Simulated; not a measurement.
This session for a polarisability from point charges of CH2AlBrS, SMILES [Br][Al]1[CH2][S]1 with the DFT code, driven from Python holds a mistake.

Input file `ch2albrs.xyz`:
```text
6

Br   -1.79800   -2.59660    0.74950
Al   -0.52540   -0.90920   -0.34510
C     0.58890    0.60530    0.05750
S    -0.31790    1.20940   -1.30980
H     0.40430    1.11970    1.00710
H     1.69020    0.50730   -0.20530
```

Run as a notebook:

**Cell 1**
```python
import warnings

import dft as az
import numpy as np
```

**Cell 2**
```python
BASIS = "def2-SVPD"
XC = "cam_b3lyp"
```

**Cell 3**
```python
warnings.simplefilter("ignore", az.DeckWarning)
```

**Cell 4**
```python
ch2albrs = az.Crystal.molecule_from_extxyz("ch2albrs.xyz")
```

**Cell 5**
```python
calculation = (
    ch2albrs
    .basis(gaussian=BASIS)
    .functional(XC)
    .forces()
)
# charges +q and -q at -R and +R make a nearly even field 2 k q / R^2 at the centre
centre = np.mean([site.position_ang for site in ch2albrs.cartesian_sites], axis=0)
field = 2 * 14.399645 * 4.0 / 40.0 ** 2
```
Output:
```text
Traceback (most recent call last):
  File "<cell 5>", line 3, in <module>
    .basis(gaussian=BASIS)
     ^^^^^
AttributeError: 'Crystal' object has no attribute 'basis'
```

What is wrong, and how is it mended?

The fault: settings are called on the crystal, without .calculation(). The correction:

```diff
--- before
+++ after
@@
 calculation = (
-    ch2albrs
+    ch2albrs.calculation()
     .basis(gaussian=BASIS)
```

Notebook, run cell by cell (the value of a cell's last expression is shown):

(earlier cells as before)

In [5]:
```python
calculation = (
    ch2albrs.calculation()
    .basis(gaussian=BASIS)
    .functional(XC)
    .forces()
)
# charges +q and -q at -R and +R make a nearly even field 2 k q / R^2 at the centre
centre = np.mean([site.position_ang for site in ch2albrs.cartesian_sites], axis=0)
field = 2 * 14.399645 * 4.0 / 40.0 ** 2
```

In [6]:
```python
def dipole(axis, sign):
    arm = 40.0 * np.eye(3)[axis]
    pair = [{"charge": sign * 4.0, "position_ang": (centre - arm).tolist()}, {"charge": -sign * 4.0, "position_ang": (centre + arm).tolist()}]
    deck = calculation.input().set(az.key.basis.gaussian.point_charges, pair)
    return np.array(az.Session.from_dict(deck).plan().execute().report["charge_distribution"]["dipole_moment_e_ang"])


print(f"field {field:.4f} V/A")
alpha = np.array([(dipole(axis, 1) - dipole(axis, -1)) / (2 * field) * 14.399645 for axis in range(3)])
print("polarisability tensor (A^3)")
print(np.array2string(alpha, precision=3, suppress_small=True))
print(f"mean {np.trace(alpha) / 3:.3f} A^3 = {np.trace(alpha) / 3 / 0.14818471:.2f} bohr^3")
```
```text
field 0.0720 V/A
polarisability tensor (A^3)
[[11.315  2.441 -0.735]
 [ 2.452 15.982 -2.547]
 [-0.735 -2.532 11.257]]
mean 12.851 A^3 = 86.72 bohr^3
```

The geometry is a force-field or estimated start, not a minimum of this method, and the basis set is short of its limit. The field of two point charges is only nearly even. Run time: 48 s on 1 thread of Intel(R) Xeon(R) Platinum 8488C (Sapphire Rapids), on a shared host, peak memory 0.45 GiB.

(Lines on the test bed's own set-up are left out of the output.)
